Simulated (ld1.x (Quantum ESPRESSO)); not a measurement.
**A PAW potential for Ge, from input to tests**

Aim: build the potential from the settings below, then test how well it stands in for the atom: other configurations, scattering, ghost states and the plane-wave cutoff that it needs.

Method: ld1.x (Quantum ESPRESSO) 7.5, LDA (PW92), scalar-relativistic.

## Step 1: The design

Typed settings, in words:

* element: germanium (Ge, Z = 32)
* type: PAW
* frozen core: [Ne]
* valence charge: 22
* reference configuration: 3s2 3p6 3d10 4s1 4p3
* partial waves: 3s (bound): rcut 0.90, rcutus 1.05 bohr; 4s (bound): rcut 0.90, rcutus 1.05 bohr; 3p (bound): rcut 1.10, rcutus 1.30 bohr; 4p (bound): rcut 1.10, rcutus 1.30 bohr; 3d (bound): rcut 0.95, rcutus 1.05 bohr; 3d channel at -1.5 Ry: rcut 0.95, rcutus 1.05 bohr
* local potential: all-electron potential smoothed inside 0.90 bohr (lloc = -2)
* core correction: Bessel-smoothed model core inside 0.50 bohr
* augmentation charge: PSQ, radius 0.85 bohr

## Step 2: Generation

Ge.in

```
 &input
   title='Ge', zed=32., rel=1, dft='PW', iswitch=3,
   config='[Ar] 3d10 4s1 4p3',
   nld=3, rlderiv=1.40, eminld=-14.0, emaxld=5.0, deld=0.04
 /
 &inputp
   pseudotype=3, lpaw=.true., tm=.true., lloc=-2, rcloc=0.90,
   nlcc=.true., new_core_ps=.true., rcore=0.50,
   which_augfun='PSQ', rmatch_augfun=0.85,
   file_pseudopw='Ge.UPF', file_wfcaegen='ae.wfc', file_wfcncgen='nc.wfc', file_beta='beta', file_chi='chi', file_wfcusgen='us.wfc'
 /
6
3S  1  0   2.00   0.00  0.90  1.05  0.0
4S  2  0   1.00   0.00  0.90  1.05  0.0
3P  2  1   6.00   0.00  1.10  1.30  0.0
4P  3  1   3.00   0.00  1.10  1.30  0.0
3D  3  2  10.00   0.00  0.95  1.05  0.0
3D  3  2   0.00  -1.50  0.95  1.05  0.0
 &test
   configts(1)='3s2 3p6 3d10 4s1 4p3'
 /
```

Command:

```sh
$ ld1.x < Ge.in > Ge.out
```

What the program wrote to Ge.out (without the banner and most projector matrices):

```text
     Program LD1 v.7.5
     --------------------------- All-electron run ----------------------------

     Ge
     scalar relativistic calculation

     atomic number is 32.00
     dft =PW   lsd =0 sic =0 latt =0  beta=0.20 tr2=1.0E-14
     Exchange-correlation= PW
                           (   1   4   0   0   0   0   0)
     mesh =1207 r(mesh) = 100.41023 a.u. xmin = -7.00 dx = 0.01250
     1 Ry =  13.60569312 eV, c = 137.03599908

     n l     nl                  e(Ry)          e(Ha)          e(eV)
     1 0     1S 1( 2.00)      -804.2913      -402.1457    -10942.9412
     2 0     2S 1( 2.00)      -100.7793       -50.3896     -1371.1716
     2 1     2P 1( 6.00)       -88.1820       -44.0910     -1199.7772
     3 0     3S 1( 2.00)       -12.4588        -6.2294      -169.5104
     3 1     3P 1( 6.00)        -8.6104        -4.3052      -117.1510
     3 2     3D 1(10.00)        -2.2990        -1.1495       -31.2790
     4 0     4S 1( 1.00)        -0.9489        -0.4745       -12.9106
     4 1     4P 1( 3.00)        -0.3471        -0.1736        -4.7227

     final scf error:  6.6E-15 reached in  23 iterations

     Etot =   -4191.207254 Ry,   -2095.603627 Ha,  -57024.279707 eV

     Ekin =    4265.488629 Ry,    2132.744314 Ha,   58034.929300 eV
     Encl =  -10103.826271 Ry,   -5051.913136 Ha, -137469.559613 eV
     Eh   =    1800.040160 Ry,     900.020080 Ha,   24490.794027 eV
     Exc  =    -152.909771 Ry,     -76.454886 Ha,   -2080.443420 eV

     normalization and overlap integrals

     s(1S/1S) =  1.000000  <r> =   0.0471  <r2> =    0.0030  r(max) =   0.0309
     s(2S/2S) =  1.000000  <r> =   0.2104  <r2> =    0.0522  r(max) =   0.1754
     s(2P/2P) =  1.000000  <r> =   0.1839  <r2> =    0.0414  r(max) =   0.1418
     s(3S/3S) =  1.000000  <r> =   0.6254  <r2> =    0.4515  r(max) =   0.5402
     s(3P/3P) =  1.000000  <r> =   0.6477  <r2> =    0.4943  r(max) =   0.5402
     s(3D/3D) =  1.000000  <r> =   0.7348  <r2> =    0.6926  r(max) =   0.5012
     s(4S/4S) =  1.000000  <r> =   2.0717  <r2> =    4.9596  r(max) =   1.7062
     s(4P/4P) =  1.000000  <r> =   2.7688  <r2> =    9.1055  r(max) =   2.1367

     ------------------------ End of All-electron run ------------------------

     --------------------- Generating PAW atomic setup --------------------

      Generating local potential from pseudized AE potential:
      Matching radius rcloc =   0.9000
      Enforcing V''(0)=0 (lloc=-2)

      Local pseudo, rcloc= 0.891 Estimated cut-off energy=    39.60 Ry

      Computing core charge for nlcc:

       r > 0.50 : true rho core
      Core charge pseudized with two Bessel functions
      Integrated core pseudo-charge :   1.73
      Wfc-us  3S rcutus= 1.061  Estimated cut-off energy=    48.43 Ry
      Wfc-us  4S rcutus= 1.061  Estimated cut-off energy=    99.54 Ry
      Wfc-us  3P rcutus= 1.296  Estimated cut-off energy=    51.84 Ry
      Wfc-us  4P rcutus= 1.296  Estimated cut-off energy=    98.62 Ry
      Wfc-us  3D rcutus= 1.061  Estimated cut-off energy=   103.79 Ry
      Wfc-us  3D rcutus= 1.061  Estimated cut-off energy=   111.01 Ry

     Required augmentation: PSQ   radius:    0.850000

     Q pseudized with Bessel functions
     Expected ecutrho=     568.0635 due to l1=  2   l2=  2

     Estimated PAW energy = -685.354253 Ryd

     The PAW screened D coefficients
     2.57971     3.05558     0.00000     0.00000     0.00000     0.00000
     3.05558     0.98209     0.00000     0.00000     0.00000     0.00000
     0.00000     0.00000    -6.67861     0.28220     0.00000     0.00000
     0.00000     0.00000     0.28220    -1.45508     0.00000     0.00000
     0.00000     0.00000     0.00000     0.00000    -4.25821    -2.34211
     0.00000     0.00000     0.00000     0.00000    -2.34211    -1.28271

     The PAW descreened D coefficients (US)
    -2.06438    -2.18719     0.00000     0.00000     0.00000     0.00000
    -2.18719    -2.60894     0.00000     0.00000     0.00000     0.00000
     0.00000     0.00000     4.01294    -1.62593     0.00000     0.00000
     0.00000     0.00000    -1.62593    -5.05787     0.00000     0.00000
     0.00000     0.00000     0.00000     0.00000     4.37637     2.73400
     0.00000     0.00000     0.00000     0.00000     2.73400     1.69635

     ------------------- End of pseudopotential generation -------------------

     [... the all-electron block is printed once more ...]


     Computing logarithmic derivative in   1.40570
     Computing logarithmic derivative in   1.40570
     Computing the partial wave expansion
     R is outside the sphere for l=    0 j= 0.00
     R is outside the sphere for l=    0 j= 0.00
     R is outside the sphere for l=    1 j= 0.00
     R is outside the sphere for l=    1 j= 0.00
     R is outside the sphere for l=    2 j= 0.00
     R is outside the sphere for l=    2 j= 0.00

     ---------------------- Testing the pseudopotential ----------------------

     Ge
     scalar relativistic calculation

     atomic number is 32.00   valence charge is 22.00
     dft = SLA  PW   NOGX NOGC   lsd =0 sic =0 latt =0  beta=0.20 tr2=1.0E-14
     mesh =1207 r(mesh) = 100.41023 xmin = -7.00 dx = 0.01250

     n l     nl             e AE (Ry)        e PS (Ry)    De AE-PS (Ry)
     1 0     3S   1( 2.00)      -12.45879      -12.45862       -0.00017
     2 1     3P   1( 6.00)       -8.61044       -8.61030       -0.00014
     3 2     3D   1(10.00)       -2.29897       -2.29885       -0.00012
     2 0     4S   1( 1.00)       -0.94891       -0.94890       -0.00000
     3 1     4P   1( 3.00)       -0.34711       -0.34709       -0.00003

     eps = 9.5E-15  iter = 11

     Etot =   -4191.207254 Ry,   -2095.603627 Ha,  -57024.279707 eV
     Etotps =  -685.354297 Ry,    -342.677148 Ha,   -9324.720243 eV

     Ekin =     647.780516 Ry,     323.890258 Ha,    8813.502913 eV
     Encl =   -1681.822038 Ry,    -840.911019 Ha,  -22882.354535 eV
     Ehrt =     501.597270 Ry,     250.798635 Ha,    6824.578522 eV
     Ecxc =    -152.910045 Ry,     -76.455022 Ha,   -2080.447143 eV
     (Ecc =      -5.091091 Ry,      -2.545546 Ha,     -69.267828 eV)

     ---------------------- End of pseudopotential test ----------------------
```

Wall time 3.2 s (1 thread, shared host). (Generation and the later configuration tests together.)

All-electron and pseudo partial waves u(r) = r·R(r), from the program's wave files:

```tsv
r (bohr)	4p AE	4p PS
0.065	-0.1224	0.0342
0.130	-0.1500	0.1311
0.195	-0.0576	0.2747
0.260	0.0679	0.4413
0.325	0.1730	0.6037
0.390	0.2382	0.7361
0.455	0.2626	0.8180
0.520	0.2534	0.8376
0.585	0.2193	0.7926
0.650	0.1685	0.6911
0.715	0.1076	0.5477
0.780	0.0414	0.3816
0.845	-0.0264	0.2122
0.910	-0.0935	0.0555
0.975	-0.1581	-0.0778
1.040	-0.2192	-0.1838
1.105	-0.2760	-0.2647
1.170	-0.3282	-0.3262
1.235	-0.3757	-0.3757
1.300	-0.4185	-0.4185
1.365	-0.4566	-0.4566
1.430	-0.4903	-0.4903
1.495	-0.5197	-0.5197
1.560	-0.5452	-0.5452
1.625	-0.5669	-0.5669
1.690	-0.5852	-0.5852
```

[end of part 1 of 2]
